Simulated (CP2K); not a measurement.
Settings test, CP2K on Cd$_{2}$TeO

Simulated with CP2K 2026.2. This is a test of settings. The cell was built from a prototype and was relaxed with r2SCAN in plane waves (unnamed code). It may be hypothetical. All runs are without spin polarisation.

Space group P-4m2 (No. 115), tetragonal; a = 4.205 Å, c = 5.401 Å in the conventional setting, 23.88 Å³ an atom. Around O lie 4 Cd at 2.27 Å; around Cd lie 2 O at 2.27 Å and 2 Te at 2.79 Å; around Te lie 4 Cd at 2.79 Å.

The base run uses PBE in the SZV-MOLOPT-SR basis.

```
&GLOBAL
 PROJECT run
 RUN_TYPE ENERGY_FORCE
 PRINT_LEVEL LOW
&END GLOBAL
&FORCE_EVAL
 METHOD QS
 STRESS_TENSOR ANALYTICAL
 &DFT
  BASIS_SET_FILE_NAME BASIS_MOLOPT
  POTENTIAL_FILE_NAME GTH_POTENTIALS
  &QS
   EXTRAPOLATION USE_GUESS
  &END QS
  &MGRID
   CUTOFF 500
   REL_CUTOFF 50
  &END MGRID
  &XC
   &XC_FUNCTIONAL PBE
   &END XC_FUNCTIONAL
  &END XC
  &KPOINTS
   SCHEME MONKHORST-PACK 5 5 5
   SYMMETRY F
   FULL_GRID F
  &END KPOINTS
  &SCF
   ADDED_MOS 10
   EPS_SCF 1e-6
   MAX_SCF 80
   &DIAGONALIZATION
   &END DIAGONALIZATION
   &MIXING
    METHOD BROYDEN_MIXING
    ALPHA 0.3
   &END MIXING
   &SMEAR
    METHOD FERMI_DIRAC
    ELECTRONIC_TEMPERATURE [K] 232
   &END SMEAR
   &PRINT
    &ITERATION_INFO
    &END ITERATION_INFO
   &END PRINT
  &END SCF
  &PRINT
   &BAND_STRUCTURE
    FILE_NAME bands.bs
    ADDED_MOS 6
    &KPOINT_SET
     UNITS B_VECTOR
     SPECIAL_POINT 0.00000000 0.00000000 0.00000000
     NPOINTS 0
    &END KPOINT_SET
    &KPOINT_SET
     UNITS B_VECTOR
     SPECIAL_POINT 0.00000000 0.50000000 0.00000000
     NPOINTS 0
    &END KPOINT_SET
    &KPOINT_SET
     UNITS B_VECTOR
     SPECIAL_POINT 0.50000000 0.50000000 0.00000000
     NPOINTS 0
    &END KPOINT_SET
    &KPOINT_SET
     UNITS B_VECTOR
     SPECIAL_POINT 0.00000000 0.00000000 0.50000000
     NPOINTS 0
    &END KPOINT_SET
    &KPOINT_SET
     UNITS B_VECTOR
     SPECIAL_POINT 0.00000000 0.50000000 0.50000000
     NPOINTS 0
    &END KPOINT_SET
    &KPOINT_SET
     UNITS B_VECTOR
     SPECIAL_POINT 0.50000000 0.50000000 0.50000000
     NPOINTS 0
    &END KPOINT_SET
    &KPOINT_SET
     UNITS B_VECTOR
     SPECIAL_POINT 0.00000000 0.00000000 0.10000000
     NPOINTS 0
    &END KPOINT_SET
   &END BAND_STRUCTURE
  &END PRINT
 &END DFT
 &SUBSYS
  &CELL
   A 4.20513496 0.00000000 0.00000000
   B 0.00000000 4.20513496 0.00000000
   C 0.00000000 0.00000000 5.40071223
  &END CELL
  &COORD
   SCALED
   O -0.00000000 0.00000000 -0.00000000
   Cd -0.00000000 0.50000000 0.83989444
   Te 0.50000000 0.50000000 0.50000000
   Cd 0.50000000 0.00000000 0.16010556
  &END COORD
  &KIND O
   BASIS_SET SZV-MOLOPT-SR-GTH
   POTENTIAL GTH-PBE
  &END KIND
  &KIND Cd
   BASIS_SET SZV-MOLOPT-SR-GTH
   POTENTIAL GTH-PBE
  &END KIND
  &KIND Te
   BASIS_SET SZV-MOLOPT-SR-GTH
   POTENTIAL GTH-PBE
  &END KIND
 &END SUBSYS
 &PRINT
  &STRESS_TENSOR
  &END STRESS_TENSOR
  &FORCES
  &END FORCES
 &END PRINT
&END FORCE_EVAL
```

Command: `cp2k.psmp -i run.inp`. It took 4.8 s on 2 threads of Arm Neoverse V2, with other jobs on the host, peak memory 0.29 GiB.

It converged with no gap (an overlap of 0.09 eV at the points read) and a pressure of 5.96 GPa (positive in compression). Pressures on CP2K's grid carry noise of some tenths of a GPa.

Each further run moved one setting: EPS_SCF (SCF threshold); KPOINTS (Monkhorst-Pack mesh); CUTOFF (density grid cutoff in Ry); REL_CUTOFF (grid cutoff relative to the Gaussians, in Ry). Changes are from the base run, which isn't itself converged in every setting; energies of another Hamiltonian, functional, basis or charge aren't compared, and those at a high electronic temperature are mostly its entropy term. CP2K's gap is over the listed points.

| setting | how it ended | gap change (eV) | energy change (meV/atom) | pressure change (GPa) | time (s) |
| --- | --- | --- | --- | --- | --- |
| EPS_SCF = 1e-9 | converged | 0.00 | 0.0 | 0.00 | 7.1 |
| KPOINTS = 4x4x4 | converged | 0.00 | -8.0 | -0.10 | 5.2 |
| CUTOFF = 120 | converged | 0.01 | 296.8 | -9.60 | 3.1 |
| CUTOFF = 280 | converged | 0.00 | -1.9 | 0.01 | 4.2 |
| KPOINTS = 3x3x3 | converged | 0.01 | 25.8 | 0.38 | 3.8 |
| REL_CUTOFF = 10 (poor on purpose) | converged | 0.00 | -198.9 | 6.11 | 3.9 |

EPS_SCF = 1e-9 changes nothing that matters here.

Spin-orbit coupling is left out, which matters wherever the heavy atoms make up the band edges.
